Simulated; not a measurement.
# HoTlSe2: what a guessed cell relaxes into

Aim: relax a trial structure of HoTlSe2 and see where it ends.

Computed with an electronic-structure code (DFT PBE, scalar-relativistic, plane waves, PAW; 4f electrons in the core of a trivalent norm-conserving potential, unless a step's input says otherwise).

## (1) The starting structure

It takes space group P4/mmm (No. 123, tetragonal). Conventional cell: a = 4.517 Å, b = 4.517 Å, c = 6.393 Å, α = 90.00°, β = 90.00°, γ = 90.00°. Ho (site symmetry 4/mmm) is surrounded by 8 Se at 3.41 Å. Tl (site symmetry 4/mmm) is surrounded by 2 Se at 2.00 Å. Se (site symmetry 4mm) is surrounded by 1 Tl at 2.00 Å.

Structure file:

```cif
data_structure
_symmetry_space_group_name_H-M 'P 1'
_symmetry_Int_Tables_number 1
_cell_length_a 4.5172
_cell_length_b 4.5172
_cell_length_c 6.3928
_cell_angle_alpha 90.000
_cell_angle_beta 90.000
_cell_angle_gamma 90.000
_cell_volume 130.45
loop_
_atom_site_label
_atom_site_type_symbol
_atom_site_fract_x
_atom_site_fract_y
_atom_site_fract_z
_atom_site_occupancy
Ho1 Ho 0.00000 0.00000 0.00000 1
Tl1 Tl 0.50000 0.50000 0.50000 1
Se1 Se 0.50000 0.50000 0.81357 1
Se2 Se 0.50000 0.50000 0.18643 1
```

The cell is invented: random cell by space group and Wyckoff sites (P4/mmm, No. 123). Its size is a rough estimate.

## (2) A first look at the guess

input.yaml

```yaml
crystal:
  lattice:
    - [4.51723511, 0.0, 0.0]
    - [0.0, 4.51723511, 0.0]
    - [0.0, 0.0, 6.39276329]
  atoms:
    - { symbol: Ho, position: [0.0, 0.0, 0.0] }
    - { symbol: Tl, position: [0.5, 0.5, 0.5] }
    - { symbol: Se, position: [0.5, 0.5, 0.81357244] }
    - { symbol: Se, position: [0.5, 0.5, 0.18642756] }
basis:
  ecutwfc: 690
kpoints:
  mp_grid: { grid: [4, 4, 4] }
hamiltonian:
  xc: pbe
  pseudopotentials:
    kind: paw
    paw: { Ho: "pseudopotentials/pbe/nc/lanthanide_3plus/Ho.nc.paw" }
scf:
  occupations: { method: gaussian, width: 0.1 }
  lower_state_search: "off"
output:
  forces: true
  stress: true
  eigenvalues: true
```

The run is started by

```sh
$ dft run input.yaml --threads 1 --pin off --max-ram 2560MiB --backend cpu --events-out ev --progress --plain --runs-dir out
```

The log of the run (excerpt; [...] marks lines left out):

```text
Warning: RAYON_NUM_THREADS=1 ignored (pool sized by the plan → 1); use --threads N
Ho: read from a norm-conserving record beside PAW files; such a site has no one-centre terms, and under a hybrid no exact exchange with its core (scaled_semilocal), whatever hamiltonian.pseudopotentials.frozen_core_exchange says
[...]
Pseudopotentials: kind: paw
Pseudopotential: Ho, nc, valence charge 11, recommended cutoff 680.284656 eV (normal), <dir>
Pseudopotential: Tl, paw, valence charge 13, recommended cutoff 420 eV (normal), Tl.paw
Pseudopotential: Se, paw, valence charge 16, recommended cutoff 420 eV (normal), Se.paw
Functional definition: PBE
[...]
Crystal: 4 atoms, lattice volume = 130.447 Å³
[...]
SCF converged after 9 iterations
Free energy (F): -23576.551135 eV
[...]
E sigma→0 (E₀):  -23576.548536 eV
Entropy (-TS):   -0.005198 eV (-1.299 meV/atom)
Fermi energy:    8.622791 eV
[...]
--- Forces (eV/Å), atoms counted from 1 ---
  atom   1  Ho    -0.00000000     0.00000000     0.00000000
  atom   2  Tl     0.00000000     0.00000000     0.00000000
  atom   3  Se    -0.00000000     0.00000000    11.45748304
  atom   4  Se    -0.00000000     0.00000000   -11.45748304
[...]
--- Stress (GPa, compression-positive) ---
       -8.125621       0.000000       0.000000
        0.000000      -8.125621       0.000000
        0.000000       0.000000      97.699994
  P = ⅓ Tr σ = 27.1496 GPa (271.496 kbar)
--- Band table (eV; the first three rows and the last of 18) ---
[...]
```

Wall time 12 s (1 thread of Arm Neoverse V1, shared host); peak memory 0.49 GiB.

From the probe: pressure 27.1 GPa, largest force 11.46 eV/Å, gap on this mesh none (metal). A guess like this is first relaxed loosely on the coarse mesh.

(Part 1 of 4 ends here.)
